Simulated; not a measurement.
What does this script print? It uses the DFT code, driven from Python.

`ch2gano.py`
```python
'''CH2GaNO through the session interface.'''

import dft as az
import numpy as np
import pandas as pd

DECK = '''
crystal:
  periodic: [false, false, false]
  atoms:
    - { symbol: O, position_ang: [0.5098, -2.8357, 0.3419] }
    - { symbol: C, position_ang: [0.3116, -1.7065, 0.2073] }
    - { symbol: 'N', position_ang: [0.1078, -0.5358, 0.0676] }
    - { symbol: Ga, position_ang: [-0.2262, 1.2408, -0.1505] }
    - { symbol: H, position_ang: [-0.0275, 1.8143, -1.5712] }
    - { symbol: H, position_ang: [-0.6755, 2.023, 1.1049] }
basis:
  gaussian: { orbitals: def2-SVP }
hamiltonian:
  xc: b3lyp
output:
  forces: true
'''

session = az.Session.from_yaml(DECK)
r = session.plan(threads=1).execute().report

print(f'E = {r["free_energy_ev"]:.6f} eV = {r["free_energy_ev"] / 27.211386246:.7f} Ha')
print('converged:', r['converged'], ' doubts:', r['published_state_doubts'] or 'none')
symbols = ['O', 'C', 'N', 'Ga', 'H', 'H']

forces = np.array(r['forces_ev_ang'])
print('largest force', round(float(np.linalg.norm(forces, axis=1).max()), 4), 'eV/A, rms', round(float(np.sqrt((forces ** 2).mean())), 4))
charges = r['charge_distribution']
table = pd.DataFrame({'atom': symbols, 'mulliken': charges['mulliken_charges_e'], 'lowdin': charges['lowdin_charges_e']})
print(table.round(3).to_string())
print('dipole (e A):', np.round(charges['dipole_moment_e_ang'], 4) + 0.0)
```

Output of `python ch2gano.py`:
```text
E = -56976.177841 eV = -2093.8359158 Ha
converged: True  doubts: none
largest force 2.1646 eV/A, rms 0.6318
  atom  mulliken  lowdin
0    O    -0.120   0.126
1    C     0.025  -0.217
2    N    -0.177   0.051
3   Ga     0.474   0.183
4    H    -0.101  -0.071
5    H    -0.101  -0.071
dipole (e A): [-0.093   0.4991 -0.0609]
```

These settings explore the input space; basis and method may be short of convergence. The geometry is a force-field or estimated start, not a minimum of this method, and the basis set is short of its limit. The Löwdin charges here are taken after orthogonalising the functions within each atom; they differ from plain Löwdin charges, and their signs can be unphysical. b3lyp holds the VWN-RPA fit, as in Gaussian; the form of ORCA and Turbomole is b3lyp5. It ran for 2.9 s on 1 thread of Arm Neoverse V2, on a shared host, peak memory 0.25 GiB.

(Lines on the test bed's own set-up are left out of the output.)
